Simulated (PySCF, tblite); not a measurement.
# C6H5BrF radical: geometry, infrared bands and EPR parameters

Aim: predict the infrared bands and EPR parameters of C6H5BrF radical (`FC1=C[C](Br)C=CC1`).

Programs: tblite 0.8.0 and PySCF 2.14.0, with density-fitted response routines of our own. Each step states its level of theory. These are calculated values for one molecule in the gas phase, unless marked as measured. Atoms are numbered from 0 throughout.

## Step 1: The molecule as given

13 atoms, charge 0, multiplicity 2; geometry from: force field or distance geometry start.

Bonds of the start (Å): F0–C1 1.37, C1–C2 1.34, C2–C3 1.49, C3–Br4 1.96, C3–C5 1.47, C5–C6 1.32, C6–C7 1.49, C7–C1 1.47, C2–H8 1.10, C5–H9 1.10, C6–H10 1.09, C7–H11 1.11, C7–H12 1.11.

## Step 2: Geometry optimisation with GFN2-xTB

The job: settings as JSON, then the geometry in Å.

```
{"job": {"kind": "relax", "xc": "GFN2-xTB", "basis": "xTB"}, "charge": 0, "multiplicity": 2}
F     -0.926900    -2.512200    -0.343300
C     -0.433800    -1.241100    -0.171500
C      0.836000    -1.073000    -0.549200
C      1.554100     0.228100    -0.450700
Br     2.668100     0.075100     1.150700
C      0.597300     1.336900    -0.333100
C     -0.658000     1.204500     0.057400
C     -1.189200    -0.133900     0.425600
H      1.384100    -1.922600    -0.986500
H      0.908700     2.361900    -0.572300
H     -1.295400     2.083600     0.112500
H     -2.250400    -0.169100     0.108100
H     -1.199000    -0.237700     1.534500
```

Run with:

```sh
$ OMP_NUM_THREADS=1 python probes_run.py task.json out
```

One launch serves the whole session: the jobs run in the order shown.

**Question.** This job is followed by: GFN2-xTB harmonic vibrations, gas phase; UKS B3LYP, def2-TZVP-core on Br, pcH-1 on C F H, non-relativistic, mean-field spin-orbit, GIAO. What will the session give for the following? strongest single infrared mode (GFN2-xTB); zero-point energy (GFN2-xTB); g(iso) (B3LYP); ⟨S²⟩; largest a(iso) (averaged by class); potential on the surface of density 0.002 e/bohr³, 1st and 99th percentile.

**Answer**, as computed:

| quantity | value |
| --- | --- |
| strongest single infrared mode (GFN2-xTB) | 1608 cm⁻¹, 172 km/mol |
| zero-point energy (GFN2-xTB) | 55.6 kcal/mol |
| g(iso) (B3LYP) | 2.00860 |
| ⟨S²⟩ | 0.782 (exact 0.75) |
| largest a(iso) (averaged by class) | 1H on H11, H12, 140.1 MHz |
| potential on the surface of density 0.002 e/bohr³, 1st and 99th percentile | -0.62 V and 1.03 V |

In words: Over 55 steps the energy fell by 1.434 eV; of the close pairs, C2–C3 changed most, 1.489 to 1.407 Å. No mode is imaginary among the 33: a minimum at this level. The strongest single mode, at 1608 cm⁻¹, is carried by C1, C2, C6, C5. Unscaled tight-binding wavenumbers are off by several per cent, some by more. Its intensities can rank the bands wrongly. The largest spin populations lie on C3 (0.53 e), C6 (0.41 e). The isotropic g lies 6.3 ppt above the free-electron value. The hyperfine terms hold no scalar relativity, which the heavier nuclei need. The conformer search found further structures of the same energy, which may be mirror or relabelled copies of this one.

Wall-clock times with 13 atoms in the input: PySCF, 3.2 min, on one thread of Arm Neoverse V1. Each time covers all that its run computed. The hosts were shared, so the times are rough.
